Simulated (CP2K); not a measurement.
# doublet [CBr2F2]+, step by step

Aim: energy and gradient (doublet [CBr2F2]+, USVWN5/ccGRB-D), then energy and forces (singlet CBr2F2, SVWN5/ccGRB-T), then energy and forces (doublet [CBr2F2]+, USVWN5/ccGRB-T), then energy and gradient (singlet CBr2F2, SVWN5/ccGRB-Q), then energy and forces (doublet [CBr2F2]+, USVWN5/ccGRB-Q) of CBr2F2. 

Program for the calculation: CP2K 2026.2.

1 further run of the same task is left out (set aside as unsound or not needed).

**1. The structure to begin with**

[CBr2F2]+ has 5 atoms, charge +1, and is taken as a doublet. SMILES of the parent species: `FC(F)(Br)Br`. Geometry: relaxed at PBE0-D4/def2-TZVP. That shape belongs to the parent species and isn't relaxed for this state.

Bond lengths: F1–C2 1.324 Å, C2–F3 1.324 Å, C2–Br4 1.933 Å, C2–Br5 1.933 Å. Angles: F1–C2–F3 108.1°, F1–C2–Br4 109.2°, F1–C2–Br5 109.2°, F3–C2–Br4 109.2°, F3–C2–Br5 109.2°, Br4–C2–Br5 111.7°.

**2. Energy and gradient at USVWN5/ccGRB-D (core potential) (run 1)**

Contents of molecule.inp:

```
&FORCE_EVAL
 METHOD QS
 &DFT
  BASIS_SET_FILE_NAME BASIS_ccGRB_UZH
  POTENTIAL_FILE_NAME GTH_POTENTIALS
  CHARGE 1
  MULTIPLICITY 2
  UKS T
  ! Quickstep
  &QS
   METHOD GPW
   EPS_DEFAULT 1.0E-10
  &END QS
  ! real-space grids
  &MGRID
   CUTOFF 400
   REL_CUTOFF 50
   NGRIDS 4
  &END MGRID
  ! isolated system
  &POISSON
   PERIODIC NONE
   POISSON_SOLVER MULTIPOLE
  &END POISSON
  ! SCF settings
  &SCF
   SCF_GUESS ATOMIC
   EPS_SCF 1.0E-06
   MAX_SCF 40
   &OT ON
    MINIMIZER CG
    PRECONDITIONER FULL_ALL
   &END OT
   &OUTER_SCF
    EPS_SCF 1.0E-06
    MAX_SCF 10
   &END OUTER_SCF
  &END SCF
  &XC
   &XC_FUNCTIONAL
    &LDA_X
    &END LDA_X
    &LDA_C_VWN
    &END LDA_C_VWN
   &END XC_FUNCTIONAL
  &END XC
  &PRINT
   &MOMENTS
    PERIODIC F
    REFERENCE COM
    MAX_MOMENT 1
   &END MOMENTS
   &MO_CUBES
    NLUMO 5
    NHOMO -1
    WRITE_CUBE F
   &END MO_CUBES
   &HIRSHFELD OFF
   &END HIRSHFELD
  &END PRINT
 &END DFT
 &SUBSYS
  ! box in angstrom
  &CELL
   ABC [angstrom] 10.1 10.9 10.8
   PERIODIC NONE
  &END CELL
  &COORD
   F      4.107400     4.992350     6.714200
   C      5.082600     5.018150     5.818800
   F      5.992600     4.124350     6.174500
   Br     4.368500     4.544550     4.085800
   Br     5.887800     6.775650     5.804900
  &END COORD
  &KIND F
   BASIS_SET ccGRB-D-q7
   POTENTIAL GTH-PADE-q7
  &END KIND
  &KIND C
   BASIS_SET ccGRB-D-q4
   POTENTIAL GTH-PADE-q4
  &END KIND
  &KIND Br
   BASIS_SET ccGRB-D-q7
   POTENTIAL GTH-PADE-q7
  &END KIND
 &END SUBSYS
 ! extra output
 &PRINT
  &FORCES ON
  &END FORCES
 &END PRINT
&END FORCE_EVAL
&GLOBAL
 PROJECT molecule
 RUN_TYPE ENERGY_FORCE
 PRINT_LEVEL MEDIUM
&END GLOBAL
```

The run is started by

```console
$ OMP_NUM_THREADS=2 cp2k.psmp -i molecule.inp > molecule.out 2>&1
```

Standard output:

```text
CP2K| version string:                                       CP2K version 2026.2
[...]
 GLOBAL| Method name                                                        CP2K
[...]
 GLOBAL| Run type                                                   ENERGY_FORCE
[...]
 DFT| Spin unrestricted (spin-polarized) Kohn-Sham calculation               UKS
 DFT| Multiplicity                                                             2
[...]
 DFT| Charge                                                                   1
[...]
 FUNCTIONAL| LDA_X:
[...]
 FUNCTIONAL| LDA_C_VWN:
[...]
 QS| Method:                                                                 GPW
[...]
 QS| Density cutoff [a.u.]:                                                200.0
[...]
 QS| Relative density cutoff [a.u.]:                                        25.0
[...]
                             - Atoms:                                          5
[...]
                             - Spherical basis functions:                     65
[...]
 Number of electrons:                                                         16
[...]
     1 OT CG       0.15E+00    0.6     0.08828853       -78.5135473738 -7.85E+01
[...]
    14 OT CG       0.28E+00    0.8     0.00000072       -80.5815705029 -1.47E-09
  *** SCF run converged in    14 steps ***
[...]
  Overlap energy of the core charge distribution:               0.00000005873246
  Self energy of the core charge distribution:               -194.73837014318710
  Core Hamiltonian energy:                                     51.63904660495318
  Hartree energy:                                              78.07238513692168
  Exchange-correlation energy:                                -15.55463216030767
  Total energy:                                               -80.58157050288742
[...]
 ENERGY| Total FORCE_EVAL ( QS ) energy [hartree]            -80.581570503118655
[...]
```

Run time: 74 s. Hardware: 2 threads of Arm Neoverse V2, shared host; peak memory 0.96 GiB.

**3. Singlet neutral CBr2F2: energy and gradient at SVWN5/ccGRB-T (core potential) (run 2)**

Contents of job.inp:

```
&GLOBAL
 PROJECT job
 RUN_TYPE ENERGY_FORCE
 PRINT_LEVEL MEDIUM
&END GLOBAL

&FORCE_EVAL
 METHOD QS
 &DFT
  BASIS_SET_FILE_NAME BASIS_ccGRB_UZH
  POTENTIAL_FILE_NAME GTH_POTENTIALS
  &QS
   METHOD GPW
   EPS_DEFAULT 1.0E-10
  &END QS
  &MGRID
   CUTOFF 400
   REL_CUTOFF 50
   NGRIDS 4
  &END MGRID
  &POISSON
   PERIODIC NONE
   POISSON_SOLVER MULTIPOLE
  &END POISSON
  ! self-consistent field
  &SCF
   SCF_GUESS ATOMIC
   EPS_SCF 1.0E-06
   MAX_SCF 30
   &OT
    MINIMIZER DIIS
    PRECONDITIONER FULL_ALL
   &END OT
   &OUTER_SCF
    EPS_SCF 1.0E-06
    MAX_SCF 10
   &END OUTER_SCF
  &END SCF
  ! exchange and correlation
  &XC
   &XC_FUNCTIONAL
    &LDA_X
    &END LDA_X
    &LDA_C_VWN
    &END LDA_C_VWN
   &END XC_FUNCTIONAL
  &END XC
  &PRINT
   &MOMENTS
    PERIODIC F
    REFERENCE COM
    MAX_MOMENT 1
   &END MOMENTS
   &MO_CUBES
    NLUMO 5
    NHOMO -1
    WRITE_CUBE F
   &END MO_CUBES
   &HIRSHFELD OFF
   &END HIRSHFELD
  &END PRINT
 &END DFT
 ! atoms, cell and kinds
 &SUBSYS
  &CELL
   ABC 10.1 10.9 10.8
   PERIODIC NONE
  &END CELL
  &COORD
   F      4.107400     4.992350     6.714200
   C      5.082600     5.018150     5.818800
   F      5.992600     4.124350     6.174500
   Br     4.368500     4.544550     4.085800
   Br     5.887800     6.775650     5.804900
  &END COORD
  &KIND F
   BASIS_SET ccGRB-T-q7
   POTENTIAL GTH-PADE-q7
  &END KIND
  &KIND C
   BASIS_SET ccGRB-T-q4
   POTENTIAL GTH-PADE-q4
  &END KIND
  &KIND Br
   BASIS_SET ccGRB-T-q7
   POTENTIAL GTH-PADE-q7
  &END KIND
 &END SUBSYS
 &PRINT
  &FORCES ON
  &END FORCES
 &END PRINT
&END FORCE_EVAL
```

The run is started by

```console
$ OMP_NUM_THREADS=2 cp2k.psmp -i job.inp > job.out 2>&1
```

Standard output:

```text
CP2K| version string:                                       CP2K version 2026.2
[...]
 GLOBAL| Method name                                                        CP2K
[...]
 GLOBAL| Run type                                                   ENERGY_FORCE
[...]
 DFT| Spin restricted Kohn-Sham (RKS) calculation                            RKS
 DFT| Multiplicity                                                             1
[...]
 DFT| Charge                                                                   0
[...]
 FUNCTIONAL| LDA_X:
[...]
 FUNCTIONAL| LDA_C_VWN:
[...]
 QS| Method:                                                                 GPW
[...]
 QS| Density cutoff [a.u.]:                                                200.0
[...]
 QS| Relative density cutoff [a.u.]:                                        25.0
[...]
                             - Atoms:                                          5
[...]
                             - Spherical basis functions:                    145
[...]
 Number of electrons:                                                         32
[...]
     1 OT DIIS     0.15E+00    0.4     0.11894589       -79.4753092331 -7.95E+01
[...]
     6 OT DIIS     0.15E+00    0.5     0.00000058       -81.0444573745 -3.24E-10
  *** SCF run converged in     6 steps ***
[...]
  Overlap energy of the core charge distribution:               0.00000005873246
  Self energy of the core charge distribution:               -194.73837014318710
  Core Hamiltonian energy:                                     52.07234610873882
  Hartree energy:                                              77.52364593606998
  Exchange-correlation energy:                                -15.90207933488751
  Total energy:                                               -81.04445737453332
[...]
 ENERGY| Total FORCE_EVAL ( QS ) energy [hartree]            -81.044457374568651
[...]
```

Wall time 20 s (2 threads of Arm Neoverse V2, shared host); peak memory 0.88 GiB.

Run 3 isn't shown in full; the table further down has it.

**4. Singlet neutral CBr2F2: energy and gradient at SVWN5/ccGRB-Q (core potential) (run 4)**

Contents of mol.inp:

```
&global
    project_name mol
    run_type ENERGY_FORCE
    print_level MEDIUM
&end global

&force_eval
    method QS
    &dft
        basis_set_file_name BASIS_ccGRB_UZH
        potential_file_name GTH_POTENTIALS
        # Quickstep
        &qs
            method GPW
            eps_default 1.0E-10
        &end qs
        # plane-wave cutoff in Ry
        &mgrid
            cutoff 400
            rel_cutoff 50
            ngrids 4
        &end mgrid
        &poisson
            periodic NONE
            poisson_solver MULTIPOLE
        &end poisson
        # self-consistent field
        &scf
            scf_guess ATOMIC
            eps_scf 1.0E-06
            max_scf 30
            &ot
                minimizer DIIS
                preconditioner FULL_ALL
            &end ot
            &outer_scf
                eps_scf 1.0E-06
                max_scf 10
            &end outer_scf
        &end scf
        &xc
            &xc_functional
                &lda_x
                &end lda_x
                &lda_c_vwn
                &end lda_c_vwn
            &end xc_functional
        &end xc
        &print
            &moments
                periodic F
                reference COM
                max_moment 1
            &end moments
            &mo_cubes
                nlumo 5
                nhomo -1
                write_cube F
            &end mo_cubes
            &hirshfeld OFF
            &end hirshfeld
        &end print
    &end dft
    &subsys
        # box in angstrom
        &cell
            abc 10.1 10.9 10.8
            periodic NONE
        &end cell
        &coord
            F      4.107400     4.992350     6.714200
            C      5.082600     5.018150     5.818800
            F      5.992600     4.124350     6.174500
            Br     4.368500     4.544550     4.085800
            Br     5.887800     6.775650     5.804900
        &end coord
        &kind F
            basis_set ccGRB-Q-q7
            potential GTH-PADE-q7
        &end kind
        &kind C
            basis_set ccGRB-Q-q4
            potential GTH-PADE-q4
        &end kind
        &kind Br
            basis_set ccGRB-Q-q7
            potential GTH-PADE-q7
        &end kind
    &end subsys
    &print
        &forces ON
        &end forces
    &end print
&end force_eval
```

The run is started by

```console
$ OMP_NUM_THREADS=2 cp2k.psmp mol.inp > mol.out
```

Standard output:

```text
CP2K| version string:                                       CP2K version 2026.2
[...]
 GLOBAL| Method name                                                        CP2K
[...]
 GLOBAL| Run type                                                   ENERGY_FORCE
[...]
 DFT| Spin restricted Kohn-Sham (RKS) calculation                            RKS
 DFT| Multiplicity                                                             1
[...]
 DFT| Charge                                                                   0
[...]
 FUNCTIONAL| LDA_X:
[...]
 FUNCTIONAL| LDA_C_VWN:
[...]
 QS| Method:                                                                 GPW
[...]
 QS| Density cutoff [a.u.]:                                                200.0
[...]
 QS| Relative density cutoff [a.u.]:                                        25.0
[...]
                             - Atoms:                                          5
[...]
                             - Spherical basis functions:                    270
[...]
 Number of electrons:                                                         32
[...]
     1 OT DIIS     0.15E+00    0.4     0.06751257       -79.0751368171 -7.91E+01
[...]
    21 OT DIIS     0.15E+00    0.5     0.00000099       -81.0548325009 -7.05E-10
  *** SCF run converged in    21 steps ***
[...]
  Overlap energy of the core charge distribution:               0.00000005873246
  Self energy of the core charge distribution:               -194.73837014318710
  Core Hamiltonian energy:                                     52.13949371081868
  Hartree energy:                                              77.44275922241440
  Exchange-correlation energy:                                -15.89871534968663
  Total energy:                                               -81.05483250090819
[...]
 ENERGY| Total FORCE_EVAL ( QS ) energy [hartree]            -81.054832501011546
[...]
```

It took 14 s on 2 threads of Arm Neoverse V2, shared host; peak memory 0.89 GiB.

**5. Energy and gradient at USVWN5/ccGRB-Q (core potential) (run 5)**

Contents of run.inp:

```
&FORCE_EVAL
  METHOD Quickstep
  &DFT
    BASIS_SET_FILE_NAME BASIS_ccGRB_UZH
    POTENTIAL_FILE_NAME GTH_POTENTIALS
    CHARGE 1
    MULTIPLICITY 2
    SPIN_POLARIZED T
    # Quickstep
    &QS
      METHOD GPW
      EPS_DEFAULT 1.0E-10
    &END
    &MGRID
      CUTOFF 400
      REL_CUTOFF 50
      NGRIDS 4
    &END
    &POISSON
      PERIODIC NONE
      POISSON_SOLVER MULTIPOLE
    &END
    &SCF
      SCF_GUESS ATOMIC
      EPS_SCF 1.0E-06
      MAX_SCF 40
      &OT ON
        MINIMIZER CG
        PRECONDITIONER FULL_ALL
      &END
      &OUTER_SCF
        EPS_SCF 1.0E-06
        MAX_SCF 10
      &END
    &END
    # exchange and correlation
    &XC
      &XC_FUNCTIONAL
        &LDA_X
        &END
        &LDA_C_VWN
        &END
      &END
    &END
    &PRINT
      &MOMENTS
        PERIODIC F
        REFERENCE COM
        MAX_MOMENT 1
      &END
      &MO_CUBES
        NLUMO 5
        NHOMO -1
        WRITE_CUBE F
      &END
      &HIRSHFELD OFF
      &END
    &END
  &END
  # structure
  &SUBSYS
    &CELL
      ABC [angstrom] 10.1 10.9 10.8
      PERIODIC NONE
    &END
    &COORD
      F      4.107400     4.992350     6.714200
      C      5.082600     5.018150     5.818800
      F      5.992600     4.124350     6.174500
      Br     4.368500     4.544550     4.085800
      Br     5.887800     6.775650     5.804900
    &END
    &KIND F
      BASIS_SET ccGRB-Q-q7
      POTENTIAL GTH-PADE-q7
    &END
    &KIND C
      BASIS_SET ccGRB-Q-q4
      POTENTIAL GTH-PADE-q4
    &END
    &KIND Br
      BASIS_SET ccGRB-Q-q7
      POTENTIAL GTH-PADE-q7
    &END
  &END
  &PRINT
    &FORCES ON
    &END
  &END
&END
&GLOBAL
  PROJECT_NAME run
  RUN_TYPE ENERGY_FORCE
  PRINT_LEVEL MEDIUM
&END
```

The run is started by

```console
$ OMP_NUM_THREADS=2 cp2k.psmp run.inp > run.out
```

Standard output:

```text
CP2K| version string:                                       CP2K version 2026.2
[...]
 GLOBAL| Method name                                                        CP2K
[...]
 GLOBAL| Run type                                                   ENERGY_FORCE
[...]
 DFT| Spin unrestricted (spin-polarized) Kohn-Sham calculation               UKS
 DFT| Multiplicity                                                             2
[...]
 DFT| Charge                                                                   1
[...]
 FUNCTIONAL| LDA_X:
[...]
 FUNCTIONAL| LDA_C_VWN:
[...]
 QS| Method:                                                                 GPW
[...]
 QS| Density cutoff [a.u.]:                                                200.0
[...]
 QS| Relative density cutoff [a.u.]:                                        25.0
[...]
                             - Atoms:                                          5
[...]
                             - Spherical basis functions:                    270
[...]
 Number of electrons:                                                         16
[...]
     1 OT CG       0.15E+00    0.7     0.03482730       -78.7346515920 -7.87E+01
[...]
    13 OT CG       0.22E+00    1.0     0.00000052       -80.6669546262 -2.31E-09
  *** SCF run converged in    13 steps ***
[...]
  Overlap energy of the core charge distribution:               0.00000005873246
  Self energy of the core charge distribution:               -194.73837014318710
  Core Hamiltonian energy:                                     51.76768799635493
  Hartree energy:                                              77.86544870951532
  Exchange-correlation energy:                                -15.56172124759772
  Total energy:                                               -80.66695462618209
[...]
 ENERGY| Total FORCE_EVAL ( QS ) energy [hartree]            -80.666954626541795
[...]
```

Wall time 86 s (2 threads of Arm Neoverse V2, shared host); peak memory 0.98 GiB.

**6. All runs side by side**

```
run                            level  iteration cap  ot minimizer  partner  energy (Eh)  HOMO energy (eV)  LUMO energy (eV)   ⟨S²⟩  wall time
  1  USVWN5/ccGRB-D (core potential)             40            CG   cation   -80.581571            -13.92            -13.88  0.751       74 s
  2   SVWN5/ccGRB-T (core potential)             30          DIIS     base   -81.044457             -7.34             -2.80      –       20 s
  3  USVWN5/ccGRB-T (core potential)             40            CG   cation   -80.656719            -13.92            -13.78  0.752       76 s
  4   SVWN5/ccGRB-Q (core potential)             30          DIIS     base   -81.054833             -7.36             -2.85      –       14 s
  5  USVWN5/ccGRB-Q (core potential)             40            CG   cation   -80.666955            -13.93            -13.77  0.752       86 s
```

**7. Outcome**

| quantity | value |
| --- | --- |
| run 5, USVWN5/ccGRB-Q: total energy | -80.66695 Eh |
| run 5, USVWN5/ccGRB-Q: HOMO energy (highest over α and β) | -13.93 eV |
| run 5, USVWN5/ccGRB-Q: LUMO energy (lowest over α and β) | -13.77 eV |
| run 5, USVWN5/ccGRB-Q: ⟨S²⟩ | 0.752 |
| run 5, USVWN5/ccGRB-Q: largest force on an atom | 2.234 eV/Å |
| vertical ionisation energy (to the doublet cation), SVWN5/ccGRB-T | 10.551 eV |
| vertical ionisation energy (to the doublet cation), SVWN5/ccGRB-Q | 10.555 eV |

What this shows: At SVWN5/ccGRB-T: removing an electron at fixed nuclei costs 10.55 eV (1018 kJ/mol). −ε(HOMO) before ionisation, 7.34 eV, is 3.21 eV below this ionisation energy. At SVWN5/ccGRB-Q: the vertical ionisation energy comes to 10.55 eV (243 kcal/mol). −ε(HOMO) before ionisation, 7.36 eV, is 3.19 eV below this ionisation energy. All runs together took 4.5 min, the longest 86 s.
